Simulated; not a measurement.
# GdCu2: the cost of one run

Program: an electronic-structure code. Level of theory: DFT PBE+U (U_eff = 6 eV on Gd 4f), scalar-relativistic, plane waves, PAW. These are calculated values, not measurements.

These runs use a low cutoff (300 eV) and a coarse mesh on purpose, to show what cheap settings give: their numbers aren't properties of the material.

**1. Starting point**

Symmetry: Imma, No. 74, orthorhombic system. The conventional cell has a = 4.303 Å, b = 6.882 Å, c = 7.273 Å, α = 90.00°, β = 90.00°, γ = 90.00°. Around Gd (site symmetry mm2) lie 12 Cu at 2.96 to 3.13 Å. Cu (site symmetry m) is surrounded by 4 Cu at 2.48 to 2.70 Å.

Structure file:

```cif
data_structure
_symmetry_space_group_name_H-M 'Imma'
_symmetry_Int_Tables_number 74
_cell_length_a 4.3034
_cell_length_b 6.8823
_cell_length_c 7.2733
_cell_angle_alpha 90.000
_cell_angle_beta 90.000
_cell_angle_gamma 90.000
_cell_volume 215.42
loop_
_atom_site_label
_atom_site_type_symbol
_atom_site_symmetry_multiplicity
_atom_site_Wyckoff_symbol
_atom_site_fract_x
_atom_site_fract_y
_atom_site_fract_z
_atom_site_occupancy
Gd1 Gd 4 e 0.50000 0.25000 0.45664 1
Cu1 Cu 8 h 0.50000 0.05399 0.83501 1
```

The moments start at Gd 7.00 μB.

**2. First run, at the start cell**

input.yaml reads:

```yaml
crystal:
  lattice:
    - [-2.151724835, 3.4411569652, 3.6366622102]
    - [2.151724835, -3.4411569652, 3.6366622102]
    - [2.151724835, 3.4411569652, -3.6366622102]
  atoms:
    - { symbol: Gd, position: [0.7066358, 0.9566358, 0.75], spin: 7.0 }
    - { symbol: Gd, position: [0.2933642, 0.0433642, 0.25], spin: 7.0 }
    - { symbol: Cu, position: [0.88900312, 0.33500907, 0.55399405] }
    - { symbol: Cu, position: [0.11099688, 0.66499093, 0.44600595] }
    - { symbol: Cu, position: [0.71898498, 0.66499093, 0.05399405] }
    - { symbol: Cu, position: [0.28101502, 0.33500907, 0.94600595] }
basis:
  ecutwfc: 300
  ecutrho_ratio: 4
kpoints:
  mp_grid: { grid: [4, 4, 4] }
hamiltonian:
  xc: pbe
  hubbard: { sites: [{ species: Gd, l: f, u_eff: 6.0 }] }
scf:
  occupations: { method: gaussian, width: 0.05 }
output:
  forces: true
  stress: true
  eigenvalues: true
  populations: true
  hubbard: { sites: [{ species: Gd, l: f }] }
magnetization:
  spin_polarized: true
```

On the command line:

```
> dft run input.yaml --threads 4 --pin off --max-ram 10240MiB --backend cpu --events-out ev --progress --plain --runs-dir out
```

What time and memory should one allow on 4 threads of Arm Neoverse V2, shared host?

About 6.2 s, with a peak of 0.59 GiB.
